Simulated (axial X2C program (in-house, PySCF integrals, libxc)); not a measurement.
# ZrP: from the state search to constants

Aim: find the lowest determinant of ZrP, scan the bond at several levels and fit the constants, once spin-free and once with spin–orbit coupling.

Program: an in-house X2C program for linear molecules on PySCF integrals. Level of theory: all-electron X2C, Zr dyall-cv3z, P dyall-v3z. These are calculated values, not measurements.

## 1. Set-up

The input, task.json:

```json
{
 "zs": [
  40,
  15
 ],
 "q": 0,
 "bas": [
  "dyall-cv3z",
  "dyall-v3z"
 ],
 "levels": [
  "PBE0",
  "HF",
  "r2SCAN"
 ],
 "cc": true,
 "r0": 2.29,
 "thr": -2.0,
 "nmax": 110,
 "npts": 10,
 "nst": 2,
 "ntry": 8
}
```

Keys: zs atomic numbers; q charge; bas basis sets; levels methods (HF also brings MP2); cc coupled cluster on or off; r0 starting distance in Å; thr threshold in hartree for freezing inner shells (an s shell follows its p shell); nmax most natural virtual spinors; npts points asked for on the curve; nst determinants followed; ntry starts of the search.

Launch:

```
$ python so2c.py task.json out
```

Spin-free means the one-electron spin-free X2C Hamiltonian; two-component (2c) means X2C with spin–orbit coupling and atomic mean-field two-electron Coulomb and Gaunt terms. Basis: Zr dyall-cv3z contracted to [11s12p9d6f3g], P dyall-v3z contracted to [8s7p2d1f]; Gaussian nuclei, density fitting. Masses: Zr 89.905 u, P 30.974 u.

Notation: σ, π±, δ± give the projection m of an orbital's angular momentum (0, ±1, ±2), α and β its spin, Λ and M_S the sums; ω is the projection of a spinor's total angular momentum and Ω the sum. Logs are in hartree.

The results follow Hamiltonian by Hamiltonian and level by level.

## 2. Which state to follow

PBE0 moves the distance from 2.290 Å to 2.175 Å and compares determinants there.

Spin-free determinants:

| ΔE (eV) | state | open shells |
| --- | --- | --- |
| 0.00 | M_S = 1/2, Λ = 0 | beyond closed shells: σα |
| 0.59 | M_S = 1/2, Λ = 2 | beyond closed shells: δ+α |
| 1.11 | M_S = 3/2, Λ = 1 | beyond closed shells: σα, π+α, π-α, π-β, δ+α |
| 1.11 | M_S = 3/2, Λ = 3 | beyond closed shells: σα, π+α, π+β, π-α, δ+α |
| 1.14 | M_S = 3/2, Λ = 2 | beyond closed shells: 2 × σα, δ+α |
| 1.20 | M_S = 1/2, Λ = 3 | beyond closed shells: σα, π+α, π+β, π-β, δ+α |
| 1.35 | M_S = 1/2, Λ = 1 | beyond closed shells: π+α, π+β, π-α |

Two-component determinants:

```csv
ΔE (eV),state,open shells
0.00,Ω = 1/2,excess of +ω over −ω: ω = 1/2
0.55,Ω = 3/2,excess of +ω over −ω: ω = 3/2
0.63,Ω = 5/2,excess of +ω over −ω: ω = 5/2
1.10,Ω = 1/2,"excess of +ω over −ω: 2 × ω = -1/2, ω = 3/2"
1.13,Ω = 9/2,"excess of +ω over −ω: ω = 1/2, ω = 3/2, ω = 5/2"
1.14,Ω = 5/2,"excess of +ω over −ω: ω = -1/2, 2 × ω = 3/2"
1.18,Ω = 7/2,"excess of +ω over −ω: 2 × ω = 1/2, ω = 5/2"
```

## 3. PBE0, spin-free

State followed: M_S = 1/2, Λ = 0 (beyond closed shells: σα). The scan is laid around 2.175 Å, a first estimate of the minimum, and this SCF restarts from the orbitals of the search.

Output at 2.175 Å:

```text
spin-free X2C-1e  PBE0
basis functions 207  fitting functions 1027  grid points 5077
iter        total energy     max residual
   1      -3940.075080947     8.81e-06
   2      -3940.075080950     1.98e-05
   3      -3940.075080958     4.38e-06
   4      -3940.075080962     3.64e-06
   5      -3940.075080963     1.62e-06
converged
one-electron -5732.39559343  Coulomb 1784.35560000  exact exchange -33.92181411  xc functional -104.09319367  nuclear repulsion 145.97992025
```

Along the bond, energies from the lowest point:

```tsv
R (Å)	E (eV)	μ (D)	HOMO (eV)	LUMO (eV)	iterations
1.892	1.4621	-4.04	-4.89	-2.58	15
1.979	0.6139	-4.50	-5.03	-2.65	15
2.045	0.2439	-4.79	-5.11	-2.70	16
2.110	0.0520	-5.05	-5.19	-2.74	16
2.175	0.0000	-5.27	-5.25	-2.77	5
2.251	0.0748	-5.48	-5.31	-2.81	17
2.327	0.2518	-5.61	-5.36	-2.90	18
2.425	0.5532	-5.61	-5.35	-2.96	18
2.545	0.9449	-5.48	-5.27	-2.96	17
2.719	1.4880	-5.23	-5.14	-2.94	17
```

Dipoles are positive if P is the positive end.

Outer orbitals at the reference distance:

```
symmetry  occupied  ε (eV)             atomic character
     π-α       yes  -34.78                     99% Zr p
     π+α       yes  -34.78                     99% Zr p
      σα       yes  -34.52                     95% Zr p
     π+β       yes  -34.46                     99% Zr p
     π-β       yes  -34.46                     99% Zr p
      σβ       yes  -33.87                     95% Zr p
      σβ       yes  -13.90  61% P s, 14% Zr d, 11% Zr p
      σα       yes  -13.72  61% P s, 14% Zr d, 11% Zr p
      σα       yes   -6.00   51% P p, 32% Zr d, 5% Zr p
     π-α       yes   -5.99   49% Zr d, 42% P p, 4% Zr p
     π+α       yes   -5.99   49% Zr d, 42% P p, 4% Zr p
     π+β       yes   -5.96   48% P p, 41% Zr d, 5% Zr p
     π-β       yes   -5.96   48% P p, 41% Zr d, 5% Zr p
      σβ       yes   -5.89   59% P p, 22% Zr d, 9% Zr s
      σα       yes   -5.25  62% Zr s, 26% Zr d, 6% Zr p
      σβ        no   -2.77  63% Zr s, 25% Zr d, 7% Zr p
     δ+α        no   -2.70                     99% Zr d
     δ-α        no   -2.70                     99% Zr d
     δ+β        no   -2.01                     99% Zr d
```

PBE0 fields in the half plane through the axis: z from -2.4 to 4.5 Å across, distance from the axis 0.15 to 2.25 Å upwards; Zr lies at z = 0 and P at z = 2.175 Å; the ELF is damped to zero where the density is low.

log10 density (e/bohr³). Ten even steps from '0' (-4.27 ) to '9' (1.60 ):
```
011122222222222222111000
111222222233333322221100
112223333333333333322110
122233334444444444332211
122334445444445544433221
223344566655555555443321
223345677765555665544322
223445689866557986544322
```

ELF. Ten even steps from '0' (0.00 ) to '9' (0.94 ):
```
012456533332333221100000
024566533334455433221000
134544321124676655543100
234332111114788777765410
233221233214788888987631
333223578743787569998752
332236852574670213999863
332247744475634790999873
```

Re = 2.170 Å, ωe = 557 cm⁻¹, Be = 0.1554 cm⁻¹, De = 4.00 eV, μ = -5.25 D.

## 4. HF, spin-free

The SCF at the reference distance of 2.175 Å:

```text
spin-free X2C-1e  HF
basis functions 207  fitting functions 1027  grid points 5077
iter        total energy     max residual
   1      -3937.747329631     2.85e-01
   2      -3937.770531122     1.29e-02
   3      -3937.768901182     1.69e-02
   4      -3937.775451022     2.89e-03
   5      -3937.776056349     1.85e-03
   6      -3937.776550406     1.89e-03
   7      -3937.777099208     2.06e-03
   8      -3937.777480170     2.11e-03
   9      -3937.777685673     2.15e-03
  10      -3937.776777534     2.16e-03
  11      -3937.775847137     1.59e-03
  12      -3937.775815728     1.53e-03
  13      -3937.775973971     1.44e-03
  14      -3937.776357334     1.40e-03
  15      -3937.776533988     9.93e-04
  16      -3937.776518973     1.09e-03
  17      -3937.776309653     1.64e-03
  18      -3937.776236964     1.80e-03
  19      -3937.776551001     1.01e-03
  20      -3937.776391135     1.28e-03
  21      -3937.776496623     1.17e-03
  22      -3937.776587944     1.12e-03
  23      -3937.747329631     4.01e-01
  24      -3937.770480301     1.95e-02
  25      -3937.772949440     9.54e-02
  26      -3937.775632499     8.06e-03
  27      -3937.776267833     6.91e-03
  28      -3937.778074039     3.42e-02
  29      -3937.779146698     3.09e-02
  30      -3937.780852532     5.42e-03
  31      -3937.781940608     1.38e-02
  32      -3937.782275502     7.18e-03
  33      -3937.782538790     2.20e-03
  34      -3937.782721541     5.22e-03
  35      -3937.783004474     6.92e-03
  36      -3937.783319310     5.66e-03
  37      -3937.783638920     2.77e-03
  38      -3937.784027159     4.37e-03
  39      -3937.784282501     5.58e-03
  40      -3937.784361062     1.69e-03
  41      -3937.784388024     2.84e-04
  42      -3937.784393213     6.43e-04
  43      -3937.784394615     1.30e-04
  44      -3937.784395123     9.96e-05
  45      -3937.784395257     7.14e-05
  46      -3937.784395291     1.42e-05
  47      -3937.784395297     4.79e-06
  48      -3937.784395298     3.63e-06
  49      -3937.784395298     1.14e-06
converged
one-electron -5731.21024808  Coulomb 1783.27665759  exact exchange -135.83072506  xc functional 0.00000000  nuclear repulsion 145.97992025
```

No constants are quoted: too few points lie around the minimum for a second fit to confirm the first.

## 5. r2SCAN, spin-free

Output at 2.175 Å:

```text
spin-free X2C-1e  r2SCAN
basis functions 207  fitting functions 1027  grid points 5077
iter        total energy     max residual
   1      -3940.486480738     9.59e-02
   2      -3940.488708685     4.10e-03
   3      -3940.479095147     2.12e-02
   4      -3940.489067143     1.51e-03
   5      -3940.489099560     5.75e-04
   6      -3940.489109942     2.92e-04
   7      -3940.489114435     1.27e-04
   8      -3940.489117220     1.04e-04
   9      -3940.489118323     2.91e-05
  10      -3940.489118532     1.05e-05
  11      -3940.489118551     3.36e-06
  12      -3940.489118553     7.45e-07
converged
one-electron -5732.31956060  Coulomb 1784.28988709  exact exchange 0.00000000  xc functional -138.43936529  nuclear repulsion 145.97992025
```

Re = 2.181 Å, ωe = 547 cm⁻¹, ωexe = 2.14 cm⁻¹, Be = 0.1539 cm⁻¹, De = 3.94 eV, μ = -4.99 D.

## 6. MP2 and beyond, spin-free

Correlated methods: 17 electrons correlated (frozen shells, counted by type: Zr 3 s, 2 p, 1 d; P 2 s, 1 p), 279 virtual spinors in MP2, 110 natural virtuals in coupled cluster.

Output of the correlated part at 2.175 Å:

```text
correlated 17  virtual 279  natural virtual 110  E(MP2) -0.489126133  MP2 remainder -0.024143644
iter   CCSD correlation   residual
   1     -0.459731341   2.09e-01
   2     -0.474972230   1.20e-01
   3     -0.484527865   6.66e-02
   4     -0.488609152   4.36e-02
   5     -0.492075959   2.44e-02
   6     -0.492696486   8.26e-03
   7     -0.492943404   3.33e-03
   8     -0.493016011   1.51e-03
   9     -0.492993172   7.61e-04
  10     -0.493010863   3.71e-04
  11     -0.493004761   1.86e-04
  12     -0.493010352   9.83e-05
  13     -0.493008645   5.34e-05
  14     -0.493008392   2.55e-05
  15     -0.493007617   1.37e-05
  16     -0.493007053   7.53e-06
  17     -0.493006654   3.90e-06
  18     -0.493006545   1.92e-06
  19     -0.493006456   1.05e-06
  20     -0.493006452   5.64e-07
(T) -0.031445102  T1 0.1010  D1 0.1961  max T2 0.068
```

T1 in the output is the amplitude norm over the root of the electron number; divide by √2 for the Lee–Taylor value.

MP2: No constants are quoted: the reference is strongly spin-contaminated.

CCSD: No constants are quoted: the points don't follow one smooth fit.

CCSD(T): No constants are quoted: the points don't follow one smooth fit.

## 7. A higher determinant, spin-free

State: M_S = 1/2, Λ = 2 (beyond closed shells: δ+α).

Output at the reference distance:

```text
spin-free X2C-1e  PBE0
basis functions 207  fitting functions 1027  grid points 5077
iter        total energy     max residual
   1      -3940.053358446     4.01e-06
   2      -3940.053358446     1.02e-05
converged
one-electron -5734.59570972  Coulomb 1786.66155014  exact exchange -33.94379550  xc functional -104.15532362  nuclear repulsion 145.97992025
```

```tsv
R (Å)	E above the lowest PBE0 point (eV)
1.892	2.300
1.979	1.390
2.045	0.963
2.110	0.709
2.175	0.591
2.251	0.587
2.327	0.684
2.425	0.897
2.545	1.212
```

Re = 2.214 Å, ωe = 498 cm⁻¹, Be = 0.1492 cm⁻¹, μ = -6.81 D. Te = 0.57 eV. As a difference of two determinants it need not be a gap between pure terms.

## 8. The spin-free curves together

Energy (eV) of the followed determinant, spin-free, from each level's lowest point:

```tsv
R (Å)	PBE0	HF	MP2 (spin-contaminated)	CCSD	CCSD(T)	r2SCAN
1.892	1.462	2.157	1.233	n/a	n/a	1.550
1.979	0.614	1.271	0.370	0.601	0.624	0.671
2.045	0.244	0.879	0.021	0.210	0.211	0.281
2.110	0.052	0.644	0.000	0.022	0.016	0.070
2.175	0.000	0.462	0.434	0.000	0.000	0.000
2.251	0.075	0.283	0.878	0.098	0.111	0.056
2.327	0.252	0.149	1.202	0.280	0.319	0.220
2.425	0.553	0.042	1.518	0.579	0.678	0.517
2.545	0.945	0.000	1.827	n/a	n/a	0.909
2.719	1.488	0.072	2.219	n/a	n/a	1.458
```

[end of part 1 of 2]

Cost: 13 timed runs behind this (inputs of 2 atoms) took 5.4 s to 2.6 min of wall time each (median 11 s), on one thread of Arm Neoverse V2. The hosts were shared with other jobs.
